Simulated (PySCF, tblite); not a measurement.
# C₁₄H₂₀FN₄+, an ion with solvent molecules as drawn: NMR shifts, interaction energy and core binding energies, part 3 of 4

tblite 0.8.0 and PySCF 2.14.0. Atoms count from 0, parts from 1. Earlier steps stand in the parts before.

### Step 4. Counterpoise and decomposition: PBE0-D3(BJ)/def2-SVP

What the job is given:

```
{"job": {"kind": "inter", "xc": "PBE0", "basis": "def2-SVP", "disp": "d3bj", "pairs": false}, "charge": 1, "multiplicity": 1, "parts": [{"atoms": "0-14", "charge": 1, "multiplicity": 1}, {"atoms": "15-20", "charge": 0, "multiplicity": 1}, {"atoms": "21-26", "charge": 0, "multiplicity": 1}, {"atoms": "27-32", "charge": 0, "multiplicity": 1}, {"atoms": "33-38", "charge": 0, "multiplicity": 1}]}
C     -3.256838     0.774139    -0.310595
C     -2.293813     0.176156    -1.335577
F     -2.226575    -1.184703    -1.150650
C     -0.929913     0.727412    -1.237184
C      0.223116     0.174675    -0.600156
C      0.704251     1.681036    -0.377152
C     -0.426273     2.101919    -1.351869
H     -3.343042     1.833801    -0.450975
H     -4.233586     0.313423    -0.426187
H     -2.893531     0.569224     0.682952
H     -2.690475     0.333437    -2.346910
H      0.044387    -0.558769     0.196573
H      0.491658     2.022453     0.638528
H     -1.134149     2.870653    -1.002775
H     -0.062051     2.424736    -2.328286
C     -4.199544     5.924681     0.120734
C     -3.281685     4.877461    -0.195275
N     -2.557497     4.031889    -0.461449
H     -3.659121     6.795389     0.474680
H     -4.758154     6.194574    -0.775339
H     -4.889919     5.596358     0.894783
C      0.886879    -1.891127    -1.939798
C      1.262036    -0.518765    -1.535144
N      2.310673     0.041542    -1.888937
H     -0.140970    -1.922818    -2.309541
H      1.555142    -2.261380    -2.706523
H      0.939718    -2.558226    -1.079819
C      6.955088     6.931117    -0.920480
C      6.271066     5.845911    -1.566954
N      5.733733     4.973232    -2.082641
H      6.883300     7.831005    -1.531225
H      6.506920     7.116495     0.057179
H      8.006482     6.676244    -0.796686
C      4.124644     1.682874    -1.803169
C      2.758163     1.293383    -1.422532
N      2.017186     2.025067    -0.707190
H      4.129484     1.993303    -2.855667
H      4.467671     2.520704    -1.210945
H      4.795397     0.831203    -1.702096
```

Level: PBE0-D3(BJ)/def2-SVP interaction energy, counterpoise and uncorrected, gas phase.

Output:

```text
part 1, own basis, geometry of the cluster
coarse grid: 12568 points
cycle   1  E = -332.0912367516  dE =  1.081e+00  |g| = 5.870e-01  |ddm| = 4.008e+00
cycle   2  E = -331.7673625465  dE =  3.239e-01  |g| = 1.327e+00  |ddm| = 2.103e+00
cycle   3  E = -332.1546129786  dE = -3.873e-01  |g| = 2.384e-01  |ddm| = 1.571e+00
cycle   4  E = -332.1650671446  dE = -1.045e-02  |g| = 1.446e-01  |ddm| = 4.094e-01
cycle   5  E = -332.1698528198  dE = -4.786e-03  |g| = 6.191e-02  |ddm| = 1.912e-01
cycle   6  E = -332.1708090972  dE = -9.563e-04  |g| = 7.652e-03  |ddm| = 6.747e-02
cycle   7  E = -332.1708231815  dE = -1.408e-05  |g| = 3.538e-03  |ddm| = 1.061e-02
cycle   8  E = -332.1708263976  dE = -3.216e-06  |g| = 1.028e-03  |ddm| = 4.808e-03
final grid: 121832 points
cycle   9  E = -332.2208922872  dE = -2.910e-05  |g| = 8.296e-03  |ddm| = 3.008e-02
cycle  10  E = -332.2208819999  dE =  1.029e-05  |g| = 1.111e-02  |ddm| = 2.198e-02
cycle  11  E = -332.2209085692  dE = -2.657e-05  |g| = 1.654e-03  |ddm| = 1.382e-02
cycle  12  E = -332.2209092009  dE = -6.317e-07  |g| = 2.902e-04  |ddm| = 2.062e-03
cycle  13  E = -332.2209092189  dE = -1.799e-08  |g| = 1.401e-04  |ddm| = 4.545e-04
cycle  14  E = -332.2209092228  dE = -3.893e-09  |g| = 6.045e-05  |ddm| = 1.856e-04
cycle  15  E = -332.2209092237  dE = -9.370e-10  |g| = 1.917e-05  |ddm| = 8.247e-05
converged SCF energy = -332.2209092237

part 2, own basis, geometry of the cluster
coarse grid: 5096 points
cycle   1  E = -132.4326961951  dE =  2.769e-01  |g| = 4.000e-01  |ddm| = 2.603e+00
cycle   2  E = -132.3008822258  dE =  1.318e-01  |g| = 8.693e-01  |ddm| = 1.028e+00
cycle   3  E = -132.4735087953  dE = -1.726e-01  |g| = 6.720e-02  |ddm| = 6.600e-01
cycle   4  E = -132.4746026944  dE = -1.094e-03  |g| = 2.081e-02  |ddm| = 8.185e-02
cycle   5  E = -132.4747052013  dE = -1.025e-04  |g| = 3.702e-03  |ddm| = 1.942e-02
cycle   6  E = -132.4747085966  dE = -3.395e-06  |g| = 6.146e-04  |ddm| = 4.267e-03
final grid: 49528 points
cycle   7  E = -132.4908508484  dE = -9.085e-06  |g| = 4.387e-03  |ddm| = 1.252e-02
cycle   8  E = -132.4908513728  dE = -5.244e-07  |g| = 4.211e-03  |ddm| = 7.466e-03
cycle   9  E = -132.4908557886  dE = -4.416e-06  |g| = 4.984e-04  |ddm| = 3.532e-03
cycle  10  E = -132.4908558401  dE = -5.150e-08  |g| = 1.768e-04  |ddm| = 4.710e-04
cycle  11  E = -132.4908558467  dE = -6.593e-09  |g| = 2.734e-05  |ddm| = 1.399e-04
cycle  12  E = -132.4908558469  dE = -1.904e-10  |g| = 3.100e-06  |ddm| = 2.930e-05
converged SCF energy = -132.4908558469

part 3, own basis, geometry of the cluster
coarse grid: 5096 points
cycle   1  E = -132.3894324661  dE =  1.089e-01  |g| = 3.387e-01  |ddm| = 2.504e+00
cycle   2  E = -132.2058647437  dE =  1.836e-01  |g| = 9.440e-01  |ddm| = 8.946e-01
cycle   3  E = -132.4199886662  dE = -2.141e-01  |g| = 7.157e-02  |ddm| = 6.440e-01
cycle   4  E = -132.4210551936  dE = -1.067e-03  |g| = 3.106e-02  |ddm| = 7.276e-02
cycle   5  E = -132.4212887017  dE = -2.335e-04  |g| = 3.302e-03  |ddm| = 2.484e-02
cycle   6  E = -132.4212915537  dE = -2.852e-06  |g| = 1.199e-03  |ddm| = 4.326e-03
final grid: 49528 points
cycle   7  E = -132.4379604008  dE = -8.731e-06  |g| = 4.272e-03  |ddm| = 1.066e-02
cycle   8  E = -132.4379569462  dE =  3.455e-06  |g| = 5.778e-03  |ddm| = 7.745e-03
cycle   9  E = -132.4379632018  dE = -6.256e-06  |g| = 2.964e-03  |ddm| = 5.280e-03
cycle  10  E = -132.4379652051  dE = -2.003e-06  |g| = 1.606e-04  |ddm| = 1.975e-03
cycle  11  E = -132.4379652122  dE = -7.080e-09  |g| = 3.727e-05  |ddm| = 2.053e-04
cycle  12  E = -132.4379652126  dE = -3.783e-10  |g| = 8.392e-06  |ddm| = 3.813e-05
converged SCF energy = -132.4379652126

part 4, own basis, geometry of the cluster
coarse grid: 5096 points
cycle   1  E = -132.4328424511  dE =  2.582e-01  |g| = 4.006e-01  |ddm| = 2.595e+00
cycle   2  E = -132.2967060162  dE =  1.361e-01  |g| = 8.799e-01  |ddm| = 1.025e+00
cycle   3  E = -132.4738578792  dE = -1.772e-01  |g| = 6.509e-02  |ddm| = 6.623e-01
cycle   4  E = -132.4748807615  dE = -1.023e-03  |g| = 2.097e-02  |ddm| = 8.071e-02
cycle   5  E = -132.4749852937  dE = -1.045e-04  |g| = 3.732e-03  |ddm| = 1.948e-02
cycle   6  E = -132.4749887535  dE = -3.460e-06  |g| = 6.274e-04  |ddm| = 4.290e-03
final grid: 49528 points
cycle   7  E = -132.4913813930  dE = -9.458e-06  |g| = 4.304e-03  |ddm| = 1.526e-02
cycle   8  E = -132.4913818538  dE = -4.608e-07  |g| = 4.142e-03  |ddm| = 7.313e-03
cycle   9  E = -132.4913861363  dE = -4.282e-06  |g| = 4.666e-04  |ddm| = 3.469e-03
cycle  10  E = -132.4913861806  dE = -4.438e-08  |g| = 1.826e-04  |ddm| = 4.550e-04
cycle  11  E = -132.4913861876  dE = -7.011e-09  |g| = 2.785e-05  |ddm| = 1.412e-04
cycle  12  E = -132.4913861878  dE = -2.001e-10  |g| = 3.275e-06  |ddm| = 3.188e-05
converged SCF energy = -132.4913861878

part 5, own basis, geometry of the cluster
coarse grid: 5096 points
cycle   1  E = -132.3820509779  dE =  8.817e-02  |g| = 3.317e-01  |ddm| = 2.498e+00
cycle   2  E = -132.1906190967  dE =  1.914e-01  |g| = 9.563e-01  |ddm| = 9.020e-01
cycle   3  E = -132.4114912412  dE = -2.209e-01  |g| = 7.572e-02  |ddm| = 6.543e-01
cycle   4  E = -132.4126782588  dE = -1.187e-03  |g| = 3.285e-02  |ddm| = 7.621e-02
cycle   5  E = -132.4129404458  dE = -2.622e-04  |g| = 3.137e-03  |ddm| = 2.609e-02
cycle   6  E = -132.4129430125  dE = -2.567e-06  |g| = 1.270e-03  |ddm| = 4.215e-03
final grid: 49528 points
cycle   7  E = -132.4295450256  dE = -8.492e-06  |g| = 4.393e-03  |ddm| = 1.053e-02
cycle   8  E = -132.4295378524  dE =  7.173e-06  |g| = 7.086e-03  |ddm| = 8.397e-03
cycle   9  E = -132.4295472742  dE = -9.422e-06  |g| = 3.487e-03  |ddm| = 6.368e-03
cycle  10  E = -132.4295500719  dE = -2.798e-06  |g| = 1.520e-04  |ddm| = 2.336e-03
cycle  11  E = -132.4295500784  dE = -6.432e-09  |g| = 3.863e-05  |ddm| = 2.074e-04
cycle  12  E = -132.4295500788  dE = -4.143e-10  |g| = 8.800e-06  |ddm| = 4.016e-05
converged SCF energy = -132.4295500788

part 1, own basis, relaxed alone
coarse grid: 12568 points
cycle   1  E = -332.1992599796  dE =  1.308e+00  |g| = 5.604e-01  |ddm| = 4.012e+00
cycle   2  E = -332.1442513543  dE =  5.501e-02  |g| = 8.072e-01  |ddm| = 1.753e+00
cycle   3  E = -332.2638728959  dE = -1.196e-01  |g| = 7.554e-02  |ddm| = 9.840e-01
cycle   4  E = -332.2647506704  dE = -8.778e-04  |g| = 4.324e-02  |ddm| = 1.244e-01
cycle   5  E = -332.2652259201  dE = -4.752e-04  |g| = 8.954e-03  |ddm| = 5.142e-02
cycle   6  E = -332.2652419052  dE = -1.599e-05  |g| = 3.354e-03  |ddm| = 1.296e-02
cycle   7  E = -332.2652446495  dE = -2.744e-06  |g| = 5.928e-04  |ddm| = 4.222e-03
final grid: 121832 points
cycle   8  E = -332.3135367118  dE = -3.077e-05  |g| = 7.640e-03  |ddm| = 2.927e-02
cycle   9  E = -332.3135321461  dE =  4.566e-06  |g| = 9.273e-03  |ddm| = 1.824e-02
cycle  10  E = -332.3135510009  dE = -1.885e-05  |g| = 1.238e-03  |ddm| = 1.117e-02
cycle  11  E = -332.3135513011  dE = -3.002e-07  |g| = 1.703e-04  |ddm| = 1.513e-03
cycle  12  E = -332.3135513065  dE = -5.411e-09  |g| = 8.201e-05  |ddm| = 2.612e-04
cycle  13  E = -332.3135513081  dE = -1.587e-09  |g| = 2.074e-05  |ddm| = 1.089e-04
cycle  14  E = -332.3135513082  dE = -9.607e-11  |g| = 7.120e-06  |ddm| = 3.570e-05
converged SCF energy = -332.3135513082

part 2, own basis, relaxed alone
coarse grid: 5096 points
cycle   1  E = -132.4328949679  dE =  2.678e-01  |g| = 4.014e-01  |ddm| = 2.596e+00
cycle   2  E = -132.3005647507  dE =  1.323e-01  |g| = 8.715e-01  |ddm| = 1.026e+00
cycle   3  E = -132.4739443957  dE = -1.734e-01  |g| = 6.556e-02  |ddm| = 6.590e-01
cycle   4  E = -132.4749866335  dE = -1.042e-03  |g| = 2.066e-02  |ddm| = 8.122e-02
cycle   5  E = -132.4750880147  dE = -1.014e-04  |g| = 3.744e-03  |ddm| = 1.921e-02
cycle   6  E = -132.4750914868  dE = -3.472e-06  |g| = 6.112e-04  |ddm| = 4.266e-03
final grid: 49528 points
cycle   7  E = -132.4910685437  dE = -9.583e-06  |g| = 4.383e-03  |ddm| = 1.463e-02
cycle   8  E = -132.4910689593  dE = -4.156e-07  |g| = 4.258e-03  |ddm| = 7.513e-03
cycle   9  E = -132.4910734398  dE = -4.481e-06  |g| = 7.113e-04  |ddm| = 3.596e-03
cycle  10  E = -132.4910735496  dE = -1.098e-07  |g| = 1.607e-04  |ddm| = 5.859e-04
cycle  11  E = -132.4910735551  dE = -5.513e-09  |g| = 2.697e-05  |ddm| = 1.440e-04
cycle  12  E = -132.4910735553  dE = -1.896e-10  |g| = 3.165e-06  |ddm| = 3.053e-05
converged SCF energy = -132.4910735553

part 3, own basis, relaxed alone: E = -132.4910735553 (as before)

part 4, own basis, relaxed alone: E = -132.4910735553 (as before)

part 5, own basis, relaxed alone: E = -132.4910735553 (as before)

cluster
final grid: 319928 points
cycle   1  E = -862.3034393525  dE = -1.129e+00  |g| = 5.472e-01  |ddm| = 4.486e+00
cycle   2  E = -862.2189344313  dE =  8.450e-02  |g| = 8.389e-01  |ddm| = 1.845e+00
cycle   3  E = -862.3790055774  dE = -1.601e-01  |g| = 1.768e-01  |ddm| = 1.044e+00
cycle   4  E = -862.3842843806  dE = -5.279e-03  |g| = 8.729e-02  |ddm| = 2.858e-01
cycle   5  E = -862.3858483140  dE = -1.564e-03  |g| = 3.043e-02  |ddm| = 1.386e-01
cycle   6  E = -862.3860656423  dE = -2.173e-04  |g| = 1.616e-02  |ddm| = 6.705e-02
cycle   7  E = -862.3861268250  dE = -6.118e-05  |g| = 4.365e-03  |ddm| = 2.294e-02
cycle   8  E = -862.3861305579  dE = -3.733e-06  |g| = 2.381e-03  |ddm| = 7.801e-03
cycle   9  E = -862.3861319508  dE = -1.393e-06  |g| = 6.175e-04  |ddm| = 3.254e-03
cycle  10  E = -862.3861320264  dE = -7.565e-08  |g| = 2.964e-04  |ddm| = 8.914e-04
cycle  11  E = -862.3861320453  dE = -1.891e-08  |g| = 1.259e-04  |ddm| = 3.617e-04
cycle  12  E = -862.3861320489  dE = -3.621e-09  |g| = 4.471e-05  |ddm| = 2.041e-04
cycle  13  E = -862.3861320494  dE = -4.648e-10  |g| = 1.447e-05  |ddm| = 6.293e-05
converged SCF energy = -862.3861320494

part 1 in the basis of the cluster
final grid: 319928 points
cycle   1  E = -332.2265359229  dE = -5.643e-03  |g| = 1.162e-02  |ddm| = 1.350e+00
cycle   2  E = -332.2265547943  dE = -1.887e-05  |g| = 1.136e-02  |ddm| = 7.126e-02
cycle   3  E = -332.2265778045  dE = -2.301e-05  |g| = 2.720e-03  |ddm| = 1.959e-02
cycle   4  E = -332.2265787089  dE = -9.045e-07  |g| = 1.359e-03  |ddm| = 4.901e-03
cycle   5  E = -332.2265790927  dE = -3.838e-07  |g| = 6.577e-04  |ddm| = 2.246e-03
cycle   6  E = -332.2265792129  dE = -1.201e-07  |g| = 1.333e-04  |ddm| = 8.997e-04
cycle   7  E = -332.2265792172  dE = -4.356e-09  |g| = 4.669e-05  |ddm| = 1.942e-04
cycle   8  E = -332.2265792178  dE = -5.855e-10  |g| = 1.286e-05  |ddm| = 9.082e-05
converged SCF energy = -332.2265792178

part 2 in the basis of the cluster
final grid: 319928 points
cycle   1  E = -132.4935267298  dE = -2.672e-03  |g| = 1.061e-02  |ddm| = 4.769e-01
cycle   2  E = -132.4935121994  dE =  1.453e-05  |g| = 1.647e-02  |ddm| = 3.816e-02
cycle   3  E = -132.4935687371  dE = -5.654e-05  |g| = 4.313e-03  |ddm| = 1.469e-02
cycle   4  E = -132.4935727824  dE = -4.045e-06  |g| = 9.757e-04  |ddm| = 4.258e-03
cycle   5  E = -132.4935730485  dE = -2.661e-07  |g| = 2.297e-05  |ddm| = 1.342e-03
cycle   6  E = -132.4935730486  dE = -1.133e-10  |g| = 1.069e-05  |ddm| = 3.803e-05
converged SCF energy = -132.4935730486

part 3 in the basis of the cluster
final grid: 319928 points
cycle   1  E = -132.4426107177  dE = -4.650e-03  |g| = 1.085e-02  |ddm| = 8.770e-01
cycle   2  E = -132.4426085927  dE =  2.125e-06  |g| = 1.499e-02  |ddm| = 5.212e-02
cycle   3  E = -132.4426425010  dE = -3.391e-05  |g| = 8.874e-03  |ddm| = 1.741e-02
cycle   4  E = -132.4426604573  dE = -1.796e-05  |g| = 1.378e-03  |ddm| = 8.156e-03
cycle   5  E = -132.4426609573  dE = -4.999e-07  |g| = 2.395e-04  |ddm| = 1.672e-03
cycle   6  E = -132.4426609713  dE = -1.406e-08  |g| = 5.465e-05  |ddm| = 2.809e-04
cycle   7  E = -132.4426609721  dE = -7.959e-10  |g| = 1.011e-05  |ddm| = 6.311e-05
converged SCF energy = -132.4426609721

part 4 in the basis of the cluster
final grid: 319928 points
cycle   1  E = -132.4922760334  dE = -8.898e-04  |g| = 4.805e-03  |ddm| = 2.451e-01
cycle   2  E = -132.4922821931  dE = -6.160e-06  |g| = 5.781e-03  |ddm| = 2.183e-02
cycle   3  E = -132.4922881720  dE = -5.979e-06  |g| = 2.694e-03  |ddm| = 6.111e-03
cycle   4  E = -132.4922897467  dE = -1.575e-06  |g| = 5.026e-04  |ddm| = 2.348e-03
cycle   5  E = -132.4922898165  dE = -6.980e-08  |g| = 1.701e-05  |ddm| = 6.242e-04
cycle   6  E = -132.4922898166  dE = -6.162e-11  |g| = 6.208e-06  |ddm| = 2.202e-05
converged SCF energy = -132.4922898166

part 5 in the basis of the cluster
final grid: 319928 points
cycle   1  E = -132.4342366105  dE = -4.678e-03  |g| = 1.077e-02  |ddm| = 6.260e-01
cycle   2  E = -132.4342493057  dE = -1.270e-05  |g| = 1.290e-02  |ddm| = 3.794e-02
cycle   3  E = -132.4342638783  dE = -1.457e-05  |g| = 1.027e-02  |ddm| = 1.608e-02
cycle   4  E = -132.4342880582  dE = -2.418e-05  |g| = 1.443e-03  |ddm| = 7.946e-03
cycle   5  E = -132.4342886058  dE = -5.476e-07  |g| = 2.607e-04  |ddm| = 1.748e-03
cycle   6  E = -132.4342886226  dE = -1.678e-08  |g| = 5.658e-05  |ddm| = 2.903e-04
cycle   7  E = -132.4342886235  dE = -8.742e-10  |g| = 1.169e-05  |ddm| = 6.371e-05
converged SCF energy = -132.4342886235

Interaction energy (kcal/mol)
  counterpoise     -194.742
  uncorrected      -206.501
  dispersion part    -8.535
  deformation       129.632
  binding           -65.110

Decomposition of the uncorrected value (kcal/mol)
  electrostatic    -461.575
  Pauli            1023.815
  orbital          -760.205
  dispersion         -8.535

Charge of each part in the cluster: 0.908 0.050 0.029 0.003 0.011
```

Wall time 4.4 min (1 thread of Arm Neoverse V1, shared host); peak memory 1.2 GiB.

Contacts at this geometry (a selection, picked against the atoms' radii; other short pairs can be missing):

| atoms | distance (Å) | kind (by distance and angle) | angle (°) |
| --- | --- | --- | --- |
| C5···N35 | 1.40 | bonding distance | – |
| N23···C34 | 1.41 | bonding distance | – |
| C4···C22 | 1.56 | bonding distance | – |
| H13···N17 | 1.92 | weak hydrogen bond | 172 |
| H7···N17 | 2.33 | weak hydrogen bond | 155 |

The decomposition goes in steps from the parts' own densities: electrostatics between them unchanged, then the rise on making their orbitals orthogonal (called Pauli here; it holds the exchange-correlation between the parts too, so it can be small or negative at long range), then orbital relaxation, then the dispersion term. Charges of the parts share the cluster's density out in proportion to the parts' own densities.

The SCF energies in the log hold no dispersion term; the tabulated energies do.

The parts:

```csv
part,SMILES,deformation (kcal/mol),HOMO alone (eV),charge in the cluster (e)
1,CC(F)[C+]1C=CC1,57.81,-14.19,0.908
2,CC#N,0.14,-9.40,0.050
3,CC#N,33.30,-9.40,0.029
4,CC#N,-0.20,-9.40,0.003
5,CC#N,38.58,-9.40,0.011
```

A deformation below zero shows that the part was relaxed at another level.


(Part 3 of 4 ends here.)
